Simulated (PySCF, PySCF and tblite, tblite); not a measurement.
# C8H9NO: a path driven as rotation about a bond, and NMR exchange, part 2 of 2

PySCF and tblite. Atoms count from 0.

### Step 7. Shieldings, saddle of leg 1: PBE0/pcSseg-1 in tetrahydrofuran

The job: settings as JSON, then the geometry in Å.

```
{"job": {"kind": "nmr", "xc": "PBE0", "basis": "pcSseg-1", "solvent": "tetrahydrofuran", "pop": false}, "charge": 0, "multiplicity": 1}
C      3.422295    -0.460885     0.172030
N      2.060507    -0.151913     0.462429
C      1.149732    -0.431928    -0.353172
C     -0.271365    -0.141554    -0.068676
C     -1.031618    -1.022631     0.688437
C     -2.374558    -0.781319     0.912455
C     -2.969436     0.349415     0.377423
C     -2.224083     1.242004    -0.367795
C     -0.872506     1.006114    -0.590995
O     -0.171278     1.917699    -1.319467
H      4.000919     0.462085     0.228668
H      3.790414    -1.128038     0.952175
H      3.569208    -0.930643    -0.811578
H      1.351536    -0.912679    -1.330243
H     -0.557726    -1.902325     1.097961
H     -2.954676    -1.474524     1.502031
H     -4.018401     0.540996     0.545892
H     -2.664849     2.133415    -0.785004
H      0.765882     1.686711    -1.312571
```

What it wrote:

```text
coarse grid: 16416 points
cycle   1  E = -439.5121272024  dE =  1.803e+00  |g| = 6.300e-01  |ddm| = 4.298e+00
cycle   2  E = -439.4560152082  dE =  5.611e-02  |g| = 8.482e-01  |ddm| = 1.360e+00
cycle   3  E = -439.5904712063  dE = -1.345e-01  |g| = 1.364e-01  |ddm| = 8.294e-01
cycle   4  E = -439.5943877963  dE = -3.917e-03  |g| = 4.893e-02  |ddm| = 1.584e-01
cycle   5  E = -439.5948715409  dE = -4.837e-04  |g| = 1.701e-02  |ddm| = 4.908e-02
cycle   6  E = -439.5949305850  dE = -5.904e-05  |g| = 3.874e-03  |ddm| = 1.634e-02
cycle   7  E = -439.5949335246  dE = -2.940e-06  |g| = 1.053e-03  |ddm| = 3.823e-03
final grid: 160216 points
cycle   8  E = -439.6623933452  dE = -3.609e-05  |g| = 1.020e-02  |ddm| = 4.466e-02
cycle   9  E = -439.6623757025  dE =  1.764e-05  |g| = 1.422e-02  |ddm| = 2.235e-02
cycle  10  E = -439.6624158733  dE = -4.017e-05  |g| = 1.614e-03  |ddm| = 1.328e-02
cycle  11  E = -439.6624164186  dE = -5.453e-07  |g| = 2.600e-04  |ddm| = 1.511e-03
cycle  12  E = -439.6624164262  dE = -7.612e-09  |g| = 1.773e-04  |ddm| = 3.206e-04
cycle  13  E = -439.6624164329  dE = -6.698e-09  |g| = 2.800e-05  |ddm| = 1.538e-04
cycle  14  E = -439.6624164331  dE = -1.561e-10  |g| = 9.307e-06  |ddm| = 3.132e-05
converged SCF energy = -439.6624164331

GIAO shielding tensors (ppm)
atom      isotropic    diamagn.    paramagn.     s11        s22        s33       span
  0 C      134.998     245.849    -110.851    112.258    115.223    177.514     65.257
  1 N     -138.086     330.206    -468.292   -528.587   -149.871    264.201    792.788
  2 C       20.370     256.191    -235.821    -78.362     33.017    106.455    184.817
  3 C       55.357     264.414    -209.057    -16.995     31.856    151.210    168.205
  4 C       53.137     248.628    -195.491    -50.494     38.678    171.228    221.721
  5 C       62.154     254.384    -192.230    -43.495     48.619    181.337    224.833
  6 C       51.175     254.126    -202.951    -58.400     34.825    177.100    235.500
  7 C       67.037     253.277    -186.240    -19.074     50.648    169.537    188.610
  8 C       26.239     249.567    -223.328    -60.380     16.386    122.712    183.092
  9 O      217.379     392.203    -174.824    166.219    223.570    262.348     96.129
 10 H       27.469      27.537      -0.068     24.732     26.169     31.507      6.774
 11 H       27.503      27.378       0.125     24.520     26.187     31.803      7.283
 12 H       28.112      28.161      -0.049     26.115     26.554     31.668      5.553
 13 H       22.635      32.765     -10.130     21.545     22.553     23.806      2.261
 14 H       24.272      32.717      -8.445     20.894     23.774     28.148      7.253
 15 H       24.386      30.133      -5.747     21.143     25.347     26.669      5.525
 16 H       23.922      29.006      -5.084     20.720     24.697     26.350      5.630
 17 H       24.351      29.744      -5.394     20.733     24.669     27.651      6.918
 18 H       26.532      34.936      -8.403     16.829     26.739     36.029     19.200
```

Run time: 36 s. Hardware: 1 thread of Arm Neoverse V1, shared host; peak memory 1.1 GiB.

In short: HOMO -6.68 eV, LUMO -0.50 eV; dipole 2.68 D.

### Step 8. Shieldings, end: PBE0/pcSseg-1 in tetrahydrofuran

The job: settings as JSON, then the geometry in Å.

```
{"job": {"kind": "nmr", "xc": "PBE0", "basis": "pcSseg-1", "solvent": "tetrahydrofuran", "pop": false}, "charge": 0, "multiplicity": 1}
C      3.342362    -0.872973     0.188290
N      1.936591    -0.786035     0.392341
C      1.232178    -0.004360    -0.303089
C     -0.205102     0.102425    -0.117306
C     -0.824059    -0.682206     0.861572
C     -2.182097    -0.621591     1.077493
C     -2.961415     0.234345     0.309670
C     -2.376451     1.018474    -0.661659
C     -1.002584     0.965321    -0.886611
O     -0.517835     1.775029    -1.861754
H      3.840360    -0.624061     1.127001
H      3.589597    -1.908876    -0.050178
H      3.718592    -0.214901    -0.609835
H      1.697181     0.628633    -1.085194
H     -0.191512    -1.336436     1.440083
H     -2.639461    -1.235579     1.838113
H     -4.027634     0.289715     0.469946
H     -2.961518     1.690230    -1.269835
H      0.438420     1.673787    -1.943945
```

What it wrote:

```text
coarse grid: 16416 points
cycle   1  E = -439.5193551992  dE =  1.816e+00  |g| = 6.343e-01  |ddm| = 4.380e+00
cycle   2  E = -439.4591937672  dE =  6.016e-02  |g| = 8.628e-01  |ddm| = 1.484e+00
cycle   3  E = -439.5992052129  dE = -1.400e-01  |g| = 1.384e-01  |ddm| = 8.975e-01
cycle   4  E = -439.6031987342  dE = -3.994e-03  |g| = 4.900e-02  |ddm| = 1.630e-01
cycle   5  E = -439.6036687192  dE = -4.700e-04  |g| = 1.743e-02  |ddm| = 5.977e-02
cycle   6  E = -439.6037305112  dE = -6.179e-05  |g| = 3.696e-03  |ddm| = 1.905e-02
cycle   7  E = -439.6037331220  dE = -2.611e-06  |g| = 1.072e-03  |ddm| = 3.799e-03
final grid: 160216 points
cycle   8  E = -439.6702959295  dE = -3.587e-05  |g| = 1.010e-02  |ddm| = 5.239e-02
cycle   9  E = -439.6702783236  dE =  1.761e-05  |g| = 1.413e-02  |ddm| = 2.307e-02
cycle  10  E = -439.6703180996  dE = -3.978e-05  |g| = 1.646e-03  |ddm| = 1.350e-02
cycle  11  E = -439.6703186641  dE = -5.645e-07  |g| = 2.747e-04  |ddm| = 1.581e-03
cycle  12  E = -439.6703186733  dE = -9.227e-09  |g| = 1.747e-04  |ddm| = 4.067e-04
cycle  13  E = -439.6703186797  dE = -6.441e-09  |g| = 2.983e-05  |ddm| = 1.911e-04
cycle  14  E = -439.6703186799  dE = -1.627e-10  |g| = 1.136e-05  |ddm| = 3.151e-05
converged SCF energy = -439.6703186799

GIAO shielding tensors (ppm)
atom      isotropic    diamagn.    paramagn.     s11        s22        s33       span
  0 C      135.385     245.110    -109.725    109.843    118.798    177.513     67.670
  1 N      -91.276     329.768    -421.044   -457.302    -95.344    278.816    736.118
  2 C       31.342     254.551    -223.209    -70.550     52.116    112.460    183.010
  3 C       63.043     263.932    -200.890     -4.945     27.593    166.481    171.426
  4 C       53.223     249.199    -195.976    -54.483     32.767    181.385    235.868
  5 C       61.559     254.459    -192.900    -43.140     48.463    179.355    222.495
  6 C       47.881     254.345    -206.464    -63.997     31.222    176.419    240.416
  7 C       65.410     254.008    -188.599    -22.475     52.189    166.516    188.991
  8 C       23.129     249.179    -226.050    -59.704     10.099    118.992    178.696
  9 O      228.954     390.645    -161.691    160.409    234.825    291.629    131.220
 10 H       27.439      27.376       0.062     24.253     26.161     31.902      7.649
 11 H       27.431      27.315       0.117     24.228     26.184     31.883      7.655
 12 H       28.172      28.069       0.103     25.433     27.043     32.040      6.607
 13 H       22.975      34.026     -11.051     20.612     21.432     26.882      6.270
 14 H       23.013      33.914     -10.901     18.090     23.513     27.437      9.347
 15 H       24.364      30.667      -6.303     20.877     25.318     26.899      6.022
 16 H       23.888      29.153      -5.265     20.829     24.283     26.551      5.722
 17 H       24.365      29.601      -5.237     20.780     24.540     27.775      6.995
 18 H       25.198      34.494      -9.296     14.815     25.138     35.640     20.825
```

Run time: 36 s. Hardware: 1 thread of Arm Neoverse V1, shared host; peak memory 1.1 GiB.

This run: HOMO -6.64 eV, LUMO -1.35 eV; dipole 2.01 D.

### Step 9. The path in numbers

The job: settings as JSON, then the geometry in Å.

```
{"job": {"smiles": "CN=Cc1ccccc1O", "charge": 0, "mult": 1, "motion": "rotation", "what": "aryl carbonyl or vinyl", "atoms": [3, 2], "drives": [{"terms": [["t", [4, 3, 2, 1], 0.25], ["t", [4, 3, 2, 13], 0.25], ["t", [8, 3, 2, 1], 0.25], ["t", [8, 3, 2, 13], 0.25]], "by": 180, "n": 12}], "study": "path", "level": {"kind": "nmr", "xc": "PBE0", "basis": "pcSseg-1", "solvent": "tetrahydrofuran"}, "fields": [90, 270, 360], "first": 0, "seed": 17, "kind": "path"}, "charge": 0, "multiplicity": 1}
C      3.399665    -0.187598    -0.358350
N      2.027057     0.200953    -0.322231
C      1.120678    -0.627367    -0.000351
C     -0.278233    -0.264656     0.045203
C     -1.231443    -1.220201     0.407459
C     -2.571299    -0.905721     0.458247
C     -2.985031     0.383803     0.145038
C     -2.065659     1.345892    -0.214198
C     -0.704407     1.042531    -0.271309
O      0.155062     2.003451    -0.625435
H      3.780852    -0.013661    -1.366262
H      3.957972     0.456505     0.323389
H      3.561144    -1.237963    -0.083280
H      1.356610    -1.669213     0.261148
H     -0.898820    -2.220059     0.649390
H     -3.295514    -1.655032     0.738851
H     -4.034359     0.635956     0.183010
H     -2.372599     2.350590    -0.459129
H      1.064108     1.611301    -0.611449
```

What it wrote:

```text
stationary points (kcal/mol above the start)
  n  kind          group   xTB      DFT    lowest mode
  0  minimum      Cs       0.00     0.00      93.6
  1  saddle       C1      11.83    16.37    -117.1
  2  minimum      Cs       8.01    11.45      58.4

GFN2-xTB energies: T/K, barrier G, reaction G (kcal/mol), k forward, k back (1/s)
 150.00    11.23     7.42    0.00027   1.77e+07
 200.00    11.25     7.35       4.24   4.57e+08
 250.00    11.28     7.27   1.45e+03   3.29e+09
 298.15    11.30     7.19   6.42e+04    1.2e+10
 350.00    11.34     7.10   1.21e+06   3.27e+10
 400.00    11.39     7.01      1e+07    6.8e+10
 500.00    11.49     6.83   1.98e+08   1.92e+11

PBE0/pcSseg-1 + D3(BJ), IEF-PCM tetrahydrofuran energies: T/K, barrier G, reaction G (kcal/mol), k forward, k back (1/s)
 150.00    15.77    10.86    6.5e-11   4.31e+05
 200.00    15.79    10.79   4.61e-05   2.82e+07
 250.00    15.82    10.71      0.155   3.55e+08
 298.15    15.85    10.63       30.1   1.85e+09
 350.00    15.89    10.54   1.76e+03   6.66e+09
 400.00    15.93    10.45   3.31e+04   1.69e+10
 500.00    16.03    10.27   2.05e+06    6.3e+10
```

Barriers by level (kcal/mol; entropies in cal/(mol K)). Zero-point and thermal terms come from xTB in every row. ΔG‡ leaves symmetry out; the rate counts equivalent paths (a factor of 2); effective ΔG‡, where given, is the barrier that would give that rate by Eyring's equation alone:

```
                                          level    ΔE‡  with zero-point    ΔH‡   ΔS‡  ΔG‡ (298 K)  ΔE of reaction  k at 298 K (1/s)  effective ΔG‡
                                       GFN2-xTB  11.83            11.23  11.12  -0.6        11.30            8.01           6.4e+04          10.89
PBE0/pcSseg-1 + D3(BJ), IEF-PCM tetrahydrofuran  16.37            15.78  15.66  -0.6        15.85           11.45                30          15.44
```

Sites that the driver pairs across this motion, and where their lines would merge (no couplings; faster rotations or exchange between molecules can average them sooner):

```
 nucleus        sites: shielding (ppm)  proton frequency (MHz)  spread (Hz)  coalescence (K)  lines at 298 K
 $^{1}$H  H18: 18.49; H18 (end): 25.20                     360         2414        not given               –
$^{17}$O    O9: 196.8; O9 (end): 229.0                     360         1570        not given               –
$^{13}$C      C2: 14.5; C2 (end): 31.3                     360         1527        not given               –
$^{15}$N    N1: -58.2; N1 (end): -91.3                     360         1206        not given               –
$^{13}$C      C8: 18.0; C8 (end): 23.1                     360          466        not given               –
$^{13}$C      C4: 48.3; C4 (end): 53.2                     360          445        not given               –
 $^{1}$H  H14: 23.99; H14 (end): 23.01                     360          353        not given               –
$^{13}$C    C0: 137.7; C0 (end): 135.4                     360          212        not given               –
```

A dash: the driver gave no coalescence for this row (it judged the minor form too scarce).

Rows that set an atom against itself at the end compare its shielding in the two forms.

Lines of quadrupolar nuclei are broad, so their coalescence could hardly be seen.

### Step 10. Summary of results

What follows sums up all 2 parts.

| quantity | value |
| --- | --- |
| barrier (PBE0/pcSseg-1 + D3(BJ), IEF-PCM tetrahydrofuran) | ΔE‡ 16.4, ΔG‡(298 K) 15.8 kcal/mol |
| barrier (GFN2-xTB) | ΔE‡ 11.8 kcal/mol |
| rate at 298 K | 30 s⁻¹ |
| end of the path | 11.4 kcal/mol from the start |

What this shows: The barrier is 16.4 kcal/mol at the DFT level (xTB: 11.8); with thermal terms and the count of paths the DFT value gives a rate of 30 s⁻¹ at 298 K. An error of 1.4 kcal/mol changes that rate tenfold.
